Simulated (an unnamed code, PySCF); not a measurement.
# ReO3Br: plane waves, with and without spin–orbit coupling

Aim: solve ReO3Br in a box with plane waves and see what spin–orbit coupling changes. The species was built from a template and needn't be a known compound.

Program: the unnamed code. Level of theory: DFT PBE, plane waves, PAW, molecule in a box with 9 Å of vacuum. These are calculated values, not measurements.

3 further runs of the same task are left out: 2 for a known fault of the program, 1 that didn't finish.

**1. The system as given**

5 atoms, charge 0, spin multiplicity 1.

Bond lengths: Re1–O2 1.704 Å, Re1–O3 1.704 Å, Re1–O4 1.704 Å, Re1–Br5 2.411 Å. Angles: O2–Re1–O3 109.3°, O2–Re1–O4 109.3°, O2–Re1–Br5 109.7°, O3–Re1–O4 109.3°, O3–Re1–Br5 109.7°, O4–Re1–Br5 109.7°.

As a file:

```
Re    0.2765   -0.2765    0.2765
O     1.2628    0.7022    1.2628
O    -0.7022   -1.2628    1.2628
O     1.2628   -1.2628   -0.7022
Br   -1.1152    1.1152   -1.1152
```

Formal oxidation states: Re +7. An earlier session relaxed this geometry at B3LYP, Re def2-SVP with ECP60, O def2-SVP, Br def2-SVP (singlet, point group C3v).

**2. Scalar-relativistic**

The input, input.yaml:

```yaml
crystal:
  lattice:
    - [11.38, 0.0, 0.0]
    - [0.0, 11.38, 0.0]
    - [0.0, 0.0, 11.38]
  atoms:
    - { symbol: Re, position: [0.51772935, 0.48210193, 0.51772935] }
    - { symbol: O, position: [0.6044007, 0.56810281, 0.6044007] }
    - { symbol: O, position: [0.43172847, 0.39543058, 0.6044007] }
    - { symbol: O, position: [0.6044007, 0.39543058, 0.43172847] }
    - { symbol: Br, position: [0.39543058, 0.6044007, 0.39543058] }
basis:
  ecutwfc: 420
  ecutrho_ratio: 4
kpoints:
  mp_grid: { grid: [1, 1, 1] }
hamiltonian:
  xc: pbe
scf:
  occupations: { method: gaussian, width: 0.01 }
output:
  forces: true
  eigenvalues: true
  populations: true
```

Run with:

```
dft run input.yaml --threads 2 --pin off --max-ram 5120MiB --backend cpu --events-out ev --progress --plain --runs-dir out
```

Log, shortened:

```text
Warning: RAYON_NUM_THREADS=2 ignored (pool sized by the plan → 2); use --threads N
[...]
Pseudopotentials: kind: paw
Pseudopotential: Re, paw, valence charge 15, recommended cutoff 420 eV (normal), Re.paw
Pseudopotential: O, paw, valence charge 6, recommended cutoff 420 eV (normal), O.paw
Pseudopotential: Br, paw, valence charge 7, recommended cutoff 420 eV (normal), Br.paw
Functional definition: PBE
[...]
Crystal: 5 atoms, lattice volume = 1473.760 Å³
Basis set: ecut = 420 eV, 28671 PW (Γ), exchange–correlation on 160×160×160 points (8 copies of the dense FFT grid, shifted against one another)
Bands: 25, of which v1, the nominal top of the filled ones, is band 20 counted from 1 (19 counted from 0)
Symmetry: 6 space group operations
Space group: R3m (ITA 160), of the structure as read, at distance tolerance 1.1e-4 Å
k-points: 1
[...]
SCF iter   1: F=—  HF=-15352.551876 eV  |F-HF|=—  |Δ(HF+E_count)|=         —  Δρ=1.95e-3  dr2=8.81e-2  ethr=1.77e-3  ⟨swp⟩=9.0  Hψ=133  notcnv=0
[...]
SCF iter   8: F=-15352.547526 eV  HF=-15352.547526 eV  |F-HF|=6.49e-8  |Δ(HF+E_count)|=   7.16e-7  Δρ=5.95e-7  dr2=3.19e-9  ethr=2.50e-10  ⟨swp⟩=11.0  Hψ=115  notcnv=0
[...]
SCF converged after 8 iterations
Free energy (F): -15352.547526 eV
[...]
E sigma→0 (E₀):  -15352.547526 eV
Fermi energy:    -5.602646 eV
[...]
--- Forces (eV/Å), atoms counted from 1 ---
  atom   1  Re    -0.45654186     0.45654186    -0.45654186
  atom   2  O      0.19427996     0.16199601     0.19427996
  atom   3  O     -0.16199601    -0.19427996     0.19427996
  atom   4  O      0.19427996    -0.19427996    -0.16199601
  atom   5  Br     0.22998057    -0.22998057     0.22998057
[...]
--- Band table (eV) ---
  k-point 0: bands = ["-87.5690", "-49.7016", "-49.7016", "-49.4887", "-24.0050", "-23.5238", "-23.5238", "-20.4482", "-11.2830", "-11.2830", "-10.9125", "-10.8331", "-10.8331", "-9.9436", "-8.7187", "-8.2339", "-8.2339", "-7.7015", "-7.7015", "-7.7001", "-3.5051", "-3.5051", "-2.9745", [...]
--- Löwdin populations: 5 sites ---
  site symbol       q [e]
     0     Re     13.2099
     1      O      6.4510
     2      O      6.4510
     3      O      6.4510
     4     Br      7.1602
  spilling = 0.006924 (of n_electrons = 40.000000)
```

Run time: 2.9 s. Hardware: 2 threads of Arm Neoverse V2, shared host; peak memory 0.83 GiB.

Levels from the highest filled one (eV). Filled: -3.21, -3.13, -3.13, -2.24, -1.02, -0.53, -0.53, 0.00, 0.00, 0.00. Empty: 4.20, 4.20, 4.73, 6.69, 6.69.

**3. Spin–orbit coupling**

Changes to input.yaml since step 2:

```diff
@@ -24 +24,8 @@
   populations: true
+  write_density: true
+  write_potential: true
+  elf: true
+  volumetric_format: npy
+magnetization:
+  noncollinear: true
+  spin_orbit: true
```

Run with:

```
dft run input.yaml --threads 2 --pin off --max-ram 5120MiB --backend cpu --events-out ev --progress --plain --runs-dir out
```

Log, shortened:

```text
Warning: RAYON_NUM_THREADS=2 ignored (pool sized by the plan → 2); use --threads N
[...]
Pseudopotentials: kind: paw_fr
Pseudopotential: Re, paw_fr, valence charge 15, recommended cutoff 420 eV (normal), Re.paw#standard-fr
Pseudopotential: O, paw_fr, valence charge 6, recommended cutoff 420 eV (normal), O.paw#standard-fr
Pseudopotential: Br, paw_fr, valence charge 7, recommended cutoff 420 eV (normal), Br.paw#standard-fr
[... 1 set-up line as earlier in the session ...]
[...]
non-collinear run that drives no moment, with spin-orbit: no starting moment large enough to seed its density (crystal.atoms[].spin), no starting occupations that ask for one, no magnetisation constraint and no magnetic field, so the semilocal B_xc is pinned to zero
Crystal: 5 atoms, lattice volume = 1473.760 Å³
Basis set: ecut = 420 eV, 28671 PW (Γ), exchange–correlation on 160×160×160 points (8 copies of the dense FFT grid, shifted against one another)
Bands: 50, of which v1, the nominal top of the filled ones, is band 40 counted from 1 (39 counted from 0)
[...]
WARN: The output density's exchange-correlation potential varies sharply where the density is thin. Do not read a vacuum level from v_tot or v_xc, or from such a field of the output density. On a cell that repeats whose density bears no net charge and no dipole along the vacuum's axis use [...]
SCF converged after 10 iterations
Magnetization: |M| = 0.0000 μB,  M = (+0.0000, +0.0000, +0.0000) μB
Absolute magnetization: 0.0000 μB (∫|m|)
  site 0: m = (+0.0000, +0.0000, +0.0000) μB, |m| = 0.0000 μB  (R = 0.70 Å)
  site 1: m = (+0.0000, +0.0000, +0.0000) μB, |m| = 0.0000 μB  (R = 0.70 Å)
  site 2: m = (+0.0000, +0.0000, +0.0000) μB, |m| = 0.0000 μB  (R = 0.70 Å)
  site 3: m = (+0.0000, +0.0000, +0.0000) μB, |m| = 0.0000 μB  (R = 0.70 Å)
  site 4: m = (+0.0000, +0.0000, +0.0000) μB, |m| = 0.0000 μB  (R = 0.99 Å)
Free energy (F): -15379.762487 eV
[...]
E sigma→0 (E₀):  -15379.762487 eV
Fermi energy:    -5.636531 eV
[...]
--- Forces (eV/Å), atoms counted from 1 ---
  atom   1  Re    -0.42827829     0.42827829    -0.42827829
  atom   2  O      0.16821776     0.14435702     0.16821776
  atom   3  O     -0.14435702    -0.16821776     0.16821776
  atom   4  O      0.16821776    -0.16821776    -0.14435702
  atom   5  Br     0.23618703    -0.23618703     0.23618703
[...]
--- Band table (eV) ---
[...]
--- Löwdin populations: 5 sites ---
  site symbol       q [e]
     0     Re     13.2026
     1      O      6.4530
     2      O      6.4530
     3      O      6.4530
     4     Br      7.1569
  spilling = 0.007040 (of n_electrons = 40.000000)
```

Run time: 17 s. Hardware: 2 threads of Arm Neoverse V2, shared host; peak memory 1.8 GiB.

Levels from the highest filled one (eV). Filled: -0.77, -0.77, -0.50, -0.50, -0.20, -0.20, -0.10, -0.10, 0.00, 0.00. Empty: 3.92, 3.92, 4.19, 4.19, 4.72, 4.72, 6.59, 6.59.

**4. Results**

| run | gap (eV) | largest force component (eV/Å) | time |
| --- | --- | --- | --- |
| scalar-relativistic | 4.20 | 0.46 | 2.9 s |
| spin–orbit coupling | 3.92 | 0.43 | 17 s |

Spin–orbit coupling changes the gap between the highest filled and lowest empty level from 4.20 to 3.92 eV, at 5.9 times the wall time. The geometry was relaxed with B3LYP in Gaussian bases, so forces remain. Levels near the vacuum level depend on the box.

The gaps are Kohn-Sham values of a semilocal functional, not quasiparticle or optical gaps. Such gaps usually fall short of the measured ones.
